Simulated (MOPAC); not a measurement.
# CH6BFOSi (SMILES CB(F)O[SiH3]) at PM6-D3H4, part 2 of 2

MOPAC 23.2.5. Earlier steps stand in the parts before.

### Step 3. The doublet cation: a structure relaxation at PM6-D3H4

calc.mop

```
CHARGE=1 DOUBLET CYCLES=300 DISP UHF GNORM=0.05 PM6-D3H4 AUX(PRECISION=9) THREADS=1
job CH6BFOSi

C     -1.656633 1    -0.272203 1     1.046331 1
B     -0.138968 1     0.069306 1     0.863597 1
F      0.690041 1     0.383012 1     1.859301 1
O      0.514412 1     0.083539 1    -0.332544 1
Si     1.336148 1     0.110292 1    -1.752108 1
H     -2.149484 1     0.584585 1     1.548545 1
H     -1.730816 1    -1.174895 1     1.686192 1
H     -2.117624 1    -0.459629 1     0.057997 1
H      1.821536 1     1.475063 1    -1.972980 1
H      0.405386 1    -0.285891 1    -2.812436 1
H      2.446606 1    -0.840828 1    -1.656906 1
```

Launch:

```
$ mopac calc.mop
```

calc.out:

```text
MOPAC v23.2.5
PM6-D3H4 CALCULATION RESULTS

 *  PM6-D3H4   - CORRECT DISPERSION AND HYDROGEN BOND TERMS USING THE D3H4 METHOD
 *  DOUBLET    - SPIN STATE DEFINED AS A DOUBLET
 *  UHF        - UNRESTRICTED HARTREE-FOCK CALCULATION
 *
 *
 *
 *                 CHARGE ON SYSTEM = +1
 *
 *
 *
 *  THREADS=1  - MULTI-THREADING NOT USED
 *  CYCLES=    - DO A MAXIMUM OF 300 STEPS
 *  GNORM      - EXIT WHEN GRADIENT NORM DROPS BELOW 0.050
 *  AUX        - OUTPUT AUXILIARY INFORMATION
 *  DISP       - PRINT DISPERSION AND HYDROGEN BOND ENERGIES
CHARGE=1 DOUBLET CYCLES=300 DISP UHF GNORM=0.05 PM6-D3H4 AUX(PRECISION=9) THREADS=1
 job CH6BFOSi

   ATOM   CHEMICAL          X               Y               Z
  NUMBER   SYMBOL      (ANGSTROMS)     (ANGSTROMS)     (ANGSTROMS)

     1       C         -1.65663300  *  -0.27220300  *   1.04633100  *
     2       B         -0.13896800  *   0.06930600  *   0.86359700  *
     3       F          0.69004100  *   0.38301200  *   1.85930100  *
     4       O          0.51441200  *   0.08353900  *  -0.33254400  *
     5      Si          1.33614800  *   0.11029200  *  -1.75210800  *
     6       H         -2.14948400  *   0.58458500  *   1.54854500  *
     7       H         -1.73081600  *  -1.17489500  *   1.68619200  *
     8       H         -2.11762400  *  -0.45962900  *   0.05799700  *
     9       H          1.82153600  *   1.47506300  *  -1.97298000  *
    10       H          0.40538600  *  -0.28589100  *  -2.81243600  *
    11       H          2.44660600  *  -0.84082800  *  -1.65690600  *

          CARTESIAN COORDINATES

    NO.       ATOM           X           Y           Z

     1         C         -1.6566     -0.2722      1.0463
     2         B         -0.1390      0.0693      0.8636
     3         F          0.6900      0.3830      1.8593
     4         O          0.5144      0.0835     -0.3325
     5        Si          1.3361      0.1103     -1.7521
     6         H         -2.1495      0.5846      1.5485
     7         H         -1.7308     -1.1749      1.6862
     8         H         -2.1176     -0.4596      0.0580
     9         H          1.8215      1.4751     -1.9730
    10         H          0.4054     -0.2859     -2.8124
    11         H          2.4466     -0.8408     -1.6569

           Empirical Formula: C H6 O B F Si  =    11 atoms

      MOLECULAR POINT GROUP   :   Cs

 DOUBLET STATE CALCULATION

          UHF CALCULATION, NO. OF ALPHA ELECTRONS =   15
                           NO. OF BETA  ELECTRONS =   14

          Geometry optimization using EF

          DIAGONAL MATRIX USED AS START HESSIAN

 CYCLE:     1 TIME:   0.023 TIME LEFT:  2.00D  GRAD.:   127.421 HEAT:  49.06921
 CYCLE:     2 TIME:   0.008 TIME LEFT:  2.00D  GRAD.:   163.000 HEAT:  46.54386
 CYCLE:     3 TIME:   0.000 TIME LEFT:  2.00D  GRAD.:   113.351 HEAT:  37.91499
 CYCLE:     4 TIME:   0.016 TIME LEFT:  2.00D  GRAD.:    35.928 HEAT:  34.28661
 CYCLE:     5 TIME:   0.008 TIME LEFT:  2.00D  GRAD.:    22.295 HEAT:  33.23651
 CYCLE:     6 TIME:   0.008 TIME LEFT:  2.00D  GRAD.:    30.376 HEAT:  32.49680
 CYCLE:     7 TIME:   0.008 TIME LEFT:  2.00D  GRAD.:    40.052 HEAT:  32.37864
 CYCLE:     8 TIME:   0.008 TIME LEFT:  2.00D  GRAD.:    29.725 HEAT:  31.66228
 CYCLE:     9 TIME:   0.000 TIME LEFT:  2.00D  GRAD.:    18.313 HEAT:  31.23935
 CYCLE:    10 TIME:   0.008 TIME LEFT:  2.00D  GRAD.:     9.455 HEAT:  31.05845
[... 137 lines of further cycles ...]
 CYCLE:   148 TIME:   0.000 TIME LEFT:  2.00D  GRAD.:     0.882 HEAT:  23.08186
 CYCLE:   149 TIME:   0.008 TIME LEFT:  2.00D  GRAD.:     0.456 HEAT:  23.08119
 CYCLE:   150 TIME:   0.008 TIME LEFT:  2.00D  GRAD.:     0.444 HEAT:  23.08116
 CYCLE:   151 TIME:   0.008 TIME LEFT:  2.00D  GRAD.:     0.390 HEAT:  23.08108
 CYCLE:   152 TIME:   0.000 TIME LEFT:  2.00D  GRAD.:     0.417 HEAT:  23.08124
 CYCLE:   153 TIME:   0.008 TIME LEFT:  2.00D  GRAD.:     0.198 HEAT:  23.08095
 CYCLE:   154 TIME:   0.008 TIME LEFT:  2.00D  GRAD.:     0.174 HEAT:  23.08095
 CYCLE:   155 TIME:   0.000 TIME LEFT:  2.00D  GRAD.:     0.092 HEAT:  23.08094
 CYCLE:   156 TIME:   0.008 TIME LEFT:  2.00D  GRAD.:     0.133 HEAT:  23.08093
 CYCLE:   157 TIME:   0.008 TIME LEFT:  2.00D  GRAD.:     0.037 HEAT:  23.08092

     GRADIENT =  0.03687 IS LESS THAN CUTOFF =  0.05000

 -------------------------------------------------------------------------------
 CHARGE=1 DOUBLET CYCLES=300 DISP UHF GNORM=0.05 PM6-D3H4 AUX(PRECISION=9) THREADS=1
 job CH6BFOSi

     GEOMETRY OPTIMISED USING EIGENVECTOR FOLLOWING (EF).
     SCF FIELD WAS ACHIEVED

                              PM6-D3H4 CALCULATION

          FINAL HEAT OF FORMATION =         23.08092 KCAL/MOL =      96.57056 KJ/MOL

          TOTAL ENERGY            =     -25143.23933 KCAL/MOL = ELECTRONIC ENERGY + CORE-CORE REPULSION
          ENERGY OF ATOMS         =      25156.43633 KCAL/MOL
                              SUM =         13.19700 KCAL/MOL
          DISPERSION ENERGY       =         -0.87461 KCAL/MOL
          H - H CORRECTION ENERGY =         10.75853 KCAL/MOL
                              SUM =         23.08092 KCAL/MOL = FINAL HEAT OF FORMATION

          TOTAL ENERGY            =      -1090.31405 EV
          ELECTRONIC ENERGY       =      -3064.27902 EV
          CORE-CORE REPULSION     =       1973.96497 EV
          COSMO AREA              =        136.94 SQUARE ANGSTROMS
          COSMO VOLUME            =        125.97 CUBIC ANGSTROMS

          GRADIENT NORM           =          0.03687          =       0.01112 PER ATOM
          IONIZATION POTENTIAL    =         15.058209 EV
          ALPHA SOMO LUMO (EV)    =        -15.058 -5.634
          BETA  SOMO LUMO (EV)    =        -16.066 -7.085
          NO. OF ALPHA ELECTRONS  =         15
          NO. OF BETA  ELECTRONS  =         14
          MOLECULAR WEIGHT        =         91.9517         POINT GROUP:  C1

          MOLECULAR DIMENSIONS (Angstroms)

            Atom       Atom       Distance
            H    11    H     6     5.95565
            H     9    H     7     3.87648
            H     8    F     3     3.16428

          SCF CALCULATIONS        =        175

          WALL-CLOCK TIME         =      1.078 SECONDS
          COMPUTATION TIME        =      0.909 SECONDS

   ATOM   CHEMICAL          X               Y               Z
  NUMBER   SYMBOL      (ANGSTROMS)     (ANGSTROMS)     (ANGSTROMS)

     1       C         -1.70501396  *  -0.12470716  *   1.05850439  *
     2       B         -0.17377597  *   0.03074965  *   0.90639795  *
     3       F          0.77153331  *   0.11500412  *   1.82041427  *
     4       O          0.48235774  *   0.10649552  *  -0.36424891  *
     5      Si          1.28995285  *   0.24325995  *  -1.70968287  *
     6       H         -2.08527381  *   0.73796562  *   1.65723608  *
     7       H         -1.90840009  *  -1.06102980  *   1.63128196  *
     8       H         -2.22405098  *  -0.16025206  *   0.08117130  *
     9       H          1.17497344  *   1.50195208  *  -2.38188307  *
    10       H          1.41833721  *  -1.10963505  *  -2.48855503  *
    11       H          2.59878710  *  -0.62328345  *  -1.75983028  *

                             CARTESIAN COORDINATES

   1    C       -1.705013956    -0.124707162     1.058504385
   2    B       -0.173775971     0.030749653     0.906397954
   3    F        0.771533312     0.115004122     1.820414274
   4    O        0.482357736     0.106495516    -0.364248910
   5   Si        1.289952847     0.243259953    -1.709682873
   6    H       -2.085273815     0.737965620     1.657236079
   7    H       -1.908400094    -1.061029803     1.631281960
   8    H       -2.224050976    -0.160252064     0.081171299
   9    H        1.174973444     1.501952081    -2.381883068
  10    H        1.418337205    -1.109635049    -2.488555030
  11    H        2.598787098    -0.623283449    -1.759830278

           Empirical Formula: C H6 O B F Si  =    11 atoms

      MOLECULAR POINT GROUP   :   C1

          ALPHA EIGENVALUES
 -44.79842 -34.48497 -28.34063 -25.78824 -22.50652 -20.86529 -20.36913 -20.02933
 -19.07488 -18.63043 -17.52445 -17.26486 -17.18781 -16.08546 -15.05821  -5.63412
  -4.89275  -4.59299  -3.47972  -3.06576  -2.94364  -2.45168  -2.20608  -1.98792
  -0.53550  -0.00481   0.41713   1.10787   2.07957   2.17215   3.13927

           BETA EIGENVALUES
 -44.79833 -34.43689 -28.33694 -25.50349 -21.66704 -20.61121 -20.35785 -19.98972
 -19.04434 -18.53236 -17.31584 -17.24595 -17.03588 -16.06603  -7.08516  -5.54870
  -4.82044  -4.58782  -3.45905  -3.08376  -2.72773  -2.17391  -1.64877  -0.88591
  -0.38929  -0.01956   0.42432   1.10910   2.07937   2.17218   3.13923

              NET ATOMIC CHARGES AND DIPOLE CONTRIBUTIONS

  ATOM NO.   TYPE          CHARGE      No. of ELECS.   s-Pop       p-Pop       d-Pop
    1          C          -0.633223        4.6332     1.10461     3.52862
    2          B           0.725401        2.2746     0.92896     1.34564
    3          F          -0.256764        7.2568     1.94782     5.30894
    4          O          -0.523425        6.5234     1.61009     4.91334
    5         Si           0.894621        3.1054     1.03852     1.24264     0.82422
    6          H           0.207723        0.7923     0.79228
    7          H           0.206649        0.7934     0.79335
    8          H           0.185064        0.8149     0.81494
    9          H          -0.000564        1.0006     1.00056
   10          H           0.095603        0.9044     0.90440
   11          H           0.098915        0.9011     0.90109
 DIPOLE           X         Y         Z       TOTAL
 POINT-CHG.     2.051    -0.608    -7.363     7.667
 HYBRID         0.152     0.020     0.305     0.341
 SUM            2.203    -0.588    -7.059     7.418

          ATOMIC ORBITAL ELECTRON POPULATIONS

     Atom    s        px        py        pz      x^2-y^2     xz        z^2       yz        xy
    1  C   1.10461   1.12325   1.20447   1.20090
    2  B   0.92896   0.64197   0.22286   0.48081
    3  F   1.94782   1.69272   1.90421   1.71201
    4  O   1.61009   1.67247   1.72826   1.51261
    5 Si   1.03852   0.32935   0.60129   0.31200   0.17127   0.11249   0.17058   0.27463   0.09524
    6  H   0.79228
    7  H   0.79335
    8  H   0.81494
    9  H   1.00056
   10  H   0.90440
   11  H   0.90109

                    (SZ)    =    0.500000
                    (S**2)  =    0.758743

          ATOMIC ORBITAL SPIN POPULATIONS

    Atom   Total    s     px     py     pz   x^2-y^2  xz     z^2    yz     xy
         Atomic
    1  C -0.0002 -0.000 -0.000 -0.000 -0.000
    2  B -0.0017 -0.000 -0.000 -0.000 -0.001
    3  F  0.0000 -0.000  0.000 -0.000 -0.000
    4  O  0.0096  0.000  0.007  0.001  0.002
    5 Si  0.2971 -0.018  0.105 -0.006  0.041  0.088  0.001  0.020  0.041  0.026
    6  H -0.0000 -0.000
    7  H -0.0000 -0.000
    8  H -0.0000 -0.000
    9  H -0.0193 -0.019
   10  H  0.3526  0.353
   11  H  0.3619  0.362

 *                    *
 * JOB ENDED NORMALLY *
 *                    *

 TOTAL JOB TIME:             1.09 SECONDS

 == MOPAC DONE ==
```

Wall time 1.4 s (1 thread of Arm Neoverse N1, shared host).

Steps, from the record of the run:

```tsv
step	energy from the first frame kept (eV)	largest force (eV/Å)
0	0.0000	3.7988
7	-0.7548	0.7682
14	-0.7904	0.1064
21	-0.8438	0.5582
28	-1.0718	0.2409
35	-1.1042	0.1335
42	-1.1167	0.0511
49	-1.1186	0.0126
56	-1.1190	0.0125
63	-1.1211	0.0359
70	-1.1251	0.0614
77	-1.1262	0.0131
84	-1.1266	0.0078
91	-1.1265	0.0683
98	-1.1268	0.0040
105	-1.1268	0.0019
112	-1.1268	0.0088
119	-1.1265	0.0615
126	-1.1269	0.0058
133	-1.1269	0.0076
140	-1.1265	0.0583
147	-1.1269	0.0237
154	-1.1270	0.0022
156	-1.1270	0.0008
```

After the run. Bond lengths: C1–B2 1.547 Å, B2–F3 1.318 Å, B2–O4 1.432 Å, O4–Si5 1.575 Å, C1–H6 1.117 Å, C1–H7 1.116 Å, C1–H8 1.107 Å, Si5–H9 1.432 Å, Si5–H10 1.566 Å, Si5–H11 1.570 Å. Some angles: C1–B2–F3 130.4°, C1–B2–O4 123.1°, F3–B2–O4 106.5°, B2–O4–Si5 175.9°, B2–C1–H6 108.2°, B2–C1–H7 108.4°, B2–C1–H8 112.4°, O4–Si5–H9 115.9°, O4–Si5–H10 113.1°, O4–Si5–H11 114.0°.

### Step 4. Summary of results

What follows sums up all 2 parts.

At PM6-D3H4:

```
                                                               quantity            value
                               run 1, PM6-D3H4: total energy at the end     -40.41181 Eh
                                         run 1, PM6-D3H4: dipole moment           1.70 D
                                           run 1, PM6-D3H4: HOMO energy        -11.05 eV
                                           run 1, PM6-D3H4: LUMO energy          0.01 eV
                                         run 1, PM6-D3H4: HOMO–LUMO gap         11.06 eV
                                     run 1, PM6-D3H4: dispersion energy     -3.66 kJ/mol
                                     run 1, PM6-D3H4: heat of formation  -198.2 kcal/mol
                                doublet cation: total energy at the end     -40.06830 Eh
                             doublet cation: HOMO energy (over α and β)        -15.06 eV
                             doublet cation: LUMO energy (over α and β)         -7.08 eV
                                      doublet cation: dispersion energy     -3.66 kJ/mol
                                      doublet cation: heat of formation    23.1 kcal/mol
                                                   doublet cation: ⟨S²⟩            0.759
adiabatic ionisation energy (to the doublet cation, no zero-point term)         9.597 eV
```

In words: The adiabatic ionisation energy (to the doublet cation, no zero-point term) is 9.60 eV (221 kcal/mol). The optimisation (run 1, PM6-D3H4) took 86 steps and changed the energy by -0.410 eV. The optimisation (doublet cation) took 156 steps and changed the energy by -1.127 eV.
